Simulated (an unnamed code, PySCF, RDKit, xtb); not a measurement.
# Isomers of C2H9AlSe, a sample narrowed down, part 3 of 3

A sample of isomers of C2H9AlSe is drawn. Aim: find which of them has the lowest free energy at 298.15 K, then its properties. The sample is small against all isomers, and the most stable one of this formula need not be in it.

xtb, the unnamed code and PySCF; isolated molecules.

## Step 15: NMR shieldings (GIAO PBE0/pcSseg-1)

An in-house driver calls PySCF's response routines at GIAO PBE0/pcSseg-1; it has no typed input.

What it wrote:

```text
coarse grid: 46296 points
cycle   1  E = -2724.7482341042  dE = -1.128e+00  |g| = 8.495e-01  |ddm| = 3.055e+00
cycle   2  E = -2724.7262488677  dE =  2.199e-02  |g| = 7.343e-01  |ddm| = 1.090e+00
cycle   3  E = -2724.8322784551  dE = -1.060e-01  |g| = 1.263e-01  |ddm| = 6.998e-01
cycle   4  E = -2724.8364194246  dE = -4.141e-03  |g| = 2.483e-02  |ddm| = 1.224e-01
cycle   5  E = -2724.8365254174  dE = -1.060e-04  |g| = 2.603e-03  |ddm| = 1.992e-02
cycle   6  E = -2724.8365268045  dE = -1.387e-06  |g| = 7.199e-04  |ddm| = 3.529e-03
final grid: 95728 points
cycle   7  E = -2724.8365730083  dE = -8.554e-08  |g| = 7.401e-04  |ddm| = 2.167e-03
cycle   8  E = -2724.8365730117  dE = -3.452e-09  |g| = 8.206e-04  |ddm| = 1.553e-03
cycle   9  E = -2724.8365731112  dE = -9.952e-08  |g| = 4.603e-05  |ddm| = 7.234e-04
cycle  10  E = -2724.8365731117  dE = -4.688e-10  |g| = 5.364e-06  |ddm| = 4.973e-05
converged SCF energy = -2724.8365731117

GIAO shielding tensors (ppm)
atom      isotropic    diamagn.    paramagn.     s11        s22        s33       span
  0 C      194.657     251.661     -57.003    191.243    195.545    197.184      5.942
  1 C      190.970     252.385     -61.415    187.060    189.982    195.869      8.809
  2 Al     375.803     796.042    -420.239    339.339    366.824    421.248     81.909
  3 Se    1999.854    3001.608   -1001.754   1720.806   1963.558   2315.198    594.393
  4 H       31.771      29.733       2.038     26.918     29.802     38.593     11.675
  5 H       31.918      31.450       0.467     27.797     30.161     37.794      9.997
  6 H       31.712      29.262       2.450     27.307     28.198     39.631     12.324
  7 H       26.740      28.978      -2.238     23.589     25.254     31.376      7.787
  8 H       31.853      31.014       0.840     27.287     30.045     38.227     10.940
  9 H       31.883      32.090      -0.206     28.055     30.116     37.480      9.425
 10 H       31.671      29.900       1.771     27.211     28.144     39.657     12.446
 11 H       29.049      30.296      -1.247     22.160     22.822     42.166     20.006
 12 H       28.933      29.543      -0.610     22.020     22.205     42.575     20.555
```

Isotropic shieldings (absolute, not shifts; non-relativistic, which misses 10 ppm and more beside bromine and heavier atoms):

```
atoms  shielding (ppm)
   C1            194.7
   C2            191.0
  Al3            375.8
  Se4           1999.9
   H5            31.77
   H6            31.92
   H7            31.71
   H8            26.74
   H9            31.85
  H10            31.88
  H11            31.67
  H12            29.05
  H13            28.93
```

## Step 16: The cation at the same geometry (PBE0/def2-TZVPD)

The input, input.yaml:

```yaml
basis:
  gaussian: {orbitals: def2-TZVPD}
crystal:
  periodic: [false, false, false]
  atoms:
    - {symbol: C, position_ang: [-1.481036, -1.356135, 0.959078]}
    - {symbol: C, position_ang: [0.343408, -0.183540, -1.671859]}
    - {symbol: Al, position_ang: [-1.115275, 0.062894, -0.363549]}
    - {symbol: Se, position_ang: [0.062700, 1.832766, 1.329719]}
    - {symbol: H, position_ang: [-2.098020, -1.010647, 1.805434]}
    - {symbol: H, position_ang: [-0.563438, -1.809429, 1.371663]}
    - {symbol: H, position_ang: [-2.043870, -2.177018, 0.479378]}
    - {symbol: H, position_ang: [-2.299103, 1.083893, -0.736874]}
    - {symbol: H, position_ang: [0.642351, 0.754839, -2.168900]}
    - {symbol: H, position_ang: [1.247476, -0.632301, -1.225351]}
    - {symbol: H, position_ang: [0.019757, -0.869812, -2.475040]}
    - {symbol: H, position_ang: [1.373190, 1.169962, 1.431800]}
    - {symbol: H, position_ang: [0.554751, 2.741432, 0.282717]}
hamiltonian: {xc: {name: PBE0}}
magnetization: {spin_polarized: true, initial_magnetization: 1}
total_charge: 1
```

The run is started by

```sh
$ dft run input.yaml --threads 2 --pin off --max-ram 5220MiB --events-out events.jsonl --progress --plain --runs-dir runs
```

What it wrote (excerpt; [...] marks lines left out):

```text
Warning: RAYON_NUM_THREADS=2 ignored (pool sized by the plan → 2); use --threads N
Functional definition: PBE0
  name "PBE0"
[...]
1554 factors; their error is unknown
[...]
mean field -74145.91660041 eV, -2724.8121771576 hartree, gradient 5.2e-6 eV, S^2 0.762033; 6 other end points of the search recorded, 0 dependent functions left out
reference -74145.91664179 eV, -2724.8121786784 hartree; 34, 33 occupied and 221, 222 virtual orbitals, 1554 factors
Total energy: -74145.91664179 eV, -2724.8121786784 hartree
```

Wall time 100 s (2 threads of Arm Neoverse V1, shared host); peak memory 1.5 GiB.

Difference from the parent: 9.16 eV.

## Step 17: The anion at the same geometry (PBE0/def2-TZVPD)

The input, input.yaml:

```yaml
crystal:
  periodic: [false, false, false]
  atoms:
    - symbol: C
      position_ang: [-1.481036, -1.356135, 0.959078]
    - symbol: C
      position_ang: [0.343408, -0.183540, -1.671859]
    - symbol: Al
      position_ang: [-1.115275, 0.062894, -0.363549]
    - symbol: Se
      position_ang: [0.062700, 1.832766, 1.329719]
    - symbol: H
      position_ang: [-2.098020, -1.010647, 1.805434]
    - symbol: H
      position_ang: [-0.563438, -1.809429, 1.371663]
    - symbol: H
      position_ang: [-2.043870, -2.177018, 0.479378]
    - symbol: H
      position_ang: [-2.299103, 1.083893, -0.736874]
    - symbol: H
      position_ang: [0.642351, 0.754839, -2.168900]
    - symbol: H
      position_ang: [1.247476, -0.632301, -1.225351]
    - symbol: H
      position_ang: [0.019757, -0.869812, -2.475040]
    - symbol: H
      position_ang: [1.373190, 1.169962, 1.431800]
    - symbol: H
      position_ang: [0.554751, 2.741432, 0.282717]
basis:
  gaussian: {orbitals: def2-TZVPD}
total_charge: -1
magnetization: {spin_polarized: true, initial_magnetization: 1}
hamiltonian: {xc: pbe0}
scf: {lower_state_search: off}
```

The run is started by

```sh
$ dft run input.yaml --threads 2 --pin off --max-ram 5220MiB --events-out events.jsonl --progress --plain --runs-dir runs
```

What it wrote (excerpt; [...] marks lines left out):

```text
Warning: RAYON_NUM_THREADS=2 ignored (pool sized by the plan → 2); use --threads N
Functional definition: PBE0
  name "PBE0"
[...]
1554 factors; their error is unknown
[...]
mean field -74154.80549108 eV, -2725.1388378647 hartree, gradient 4.9e-6 eV, S^2 0.750505; 0 other end points of the search recorded, 0 dependent functions left out
reference -74154.80554417 eV, -2725.1388398156 hartree; 35, 34 occupied and 220, 221 virtual orbitals, 1554 factors
Total energy: -74154.80554417 eV, -2725.1388398156 hartree
Checks for a lower state left out: stability, starts, cluster_reference, orbital_swaps, neighbouring_geometries, increment
```

Wall time 19 s (2 threads of Arm Neoverse V1, shared host); peak memory 0.93 GiB.

Parent less the species with the added electron: -0.27 eV. The extra electron isn't bound at this geometry, so the number measures the basis, not the molecule.

## Step 18: The triplet at the same geometry (PBE0/def2-TZVPD)

The input, input.yaml:

```yaml
crystal:
  periodic: [false, false, false]
  atoms:
    - {symbol: C, position_ang: [-1.481036, -1.356135, 0.959078]}
    - {symbol: C, position_ang: [0.343408, -0.183540, -1.671859]}
    - {symbol: Al, position_ang: [-1.115275, 0.062894, -0.363549]}
    - {symbol: Se, position_ang: [0.062700, 1.832766, 1.329719]}
    - {symbol: H, position_ang: [-2.098020, -1.010647, 1.805434]}
    - {symbol: H, position_ang: [-0.563438, -1.809429, 1.371663]}
    - {symbol: H, position_ang: [-2.043870, -2.177018, 0.479378]}
    - {symbol: H, position_ang: [-2.299103, 1.083893, -0.736874]}
    - {symbol: H, position_ang: [0.642351, 0.754839, -2.168900]}
    - {symbol: H, position_ang: [1.247476, -0.632301, -1.225351]}
    - {symbol: H, position_ang: [0.019757, -0.869812, -2.475040]}
    - {symbol: H, position_ang: [1.373190, 1.169962, 1.431800]}
    - {symbol: H, position_ang: [0.554751, 2.741432, 0.282717]}
basis:
  gaussian: {orbitals: def2-TZVPD}
magnetization: {spin_polarized: true, initial_magnetization: 2}
hamiltonian: {xc: pbe0}
```

The run is started by

```sh
$ dft run input.yaml --threads 2 --pin off --max-ram 5220MiB --events-out events.jsonl --progress --plain --runs-dir runs
```

What it wrote (excerpt; [...] marks lines left out):

```text
Warning: RAYON_NUM_THREADS=2 ignored (pool sized by the plan → 2); use --threads N
Functional definition: PBE0
  name "PBE0"
[...]
1554 factors; their error is unknown
[...]
mean field -74149.69866703 eV, -2724.9511655425 hartree, gradient 1.2e-5 eV, S^2 2.006979; 8 other end points of the search recorded, 0 dependent functions left out
reference -74149.69872236 eV, -2724.9511675757 hartree; 35, 33 occupied and 220, 222 virtual orbitals, 1554 factors
Total energy: -74149.69872236 eV, -2724.9511675757 hartree
```

Wall time 64 s (2 threads of Arm Neoverse V1, shared host); peak memory 1.1 GiB.

It lies 5.38 eV above the singlet.

## Step 19: Results

This closing draws on all 3 parts.

| quantity | value |
| --- | --- |
| lowest structure found | [CH3][AlH]([CH3])[SeH2] ‡, singlet |
| next finalist | [CH3][AlH2][SeH][CH3] ‡, singlet, 9.8 kcal/mol higher in G |
| share at equilibrium, among the finalists | 100.0 % |
| funnel | 19 starts, 18 minima at GFN2-xTB, 11 screening runs, 4 relaxed, 4 ranked |
| dipole moment (PBE0/def2-TZVPD) | 3.15 D |
| HOMO energy (PBE0/def2-TZVPD) | -7.27 eV |
| LUMO energy (PBE0/def2-TZVPD) | -0.86 eV |
| HOMO–LUMO gap (PBE0/def2-TZVPD) | 6.41 eV |
| lowest excitation (TD-CAM-B3LYP/def2-SVPD) | 5.86 eV (f = 0.000) |
| strongest of the states computed, same level | 6.36 eV (f = 0.038) |
| lowest triplet excitation, same level, Tamm-Dancoff | 5.40 eV |
| vertical ionisation energy | 9.16 eV |
| vertical electron affinity | -0.27 eV (unbound: the value depends on the basis) |
| vertical triplet less singlet | +5.38 eV |

In words: `[CH3][AlH]([CH3])[SeH2]` ‡ comes out lowest. Among the finalists first place is clear (9.8 kcal/mol); structures outside the list aren't covered. HF/STO-3G, r2SCAN-D4/def2-SVP, PBE0-D4/def2-SVP, HF/def2-SVP and MP2/def2-SVP already put its bonding pattern lowest among the structures in one piece; GFN2-xTB favours the singlet [CH3][Se]([CH3])[AlH3] ‡ (c994a, not a finalist). One minimum inside the window was never screened. Lowest found is not proven lowest: the search is finite, and each finalist counts with one conformer. Only 9 drawn patterns were tried, so whole families of isomers are missing, and the result ranks this sample alone.

‡ marks the bonded skeleton alone, with all bonds drawn single: no Lewis structure was assigned that passes a check against the bond lengths.
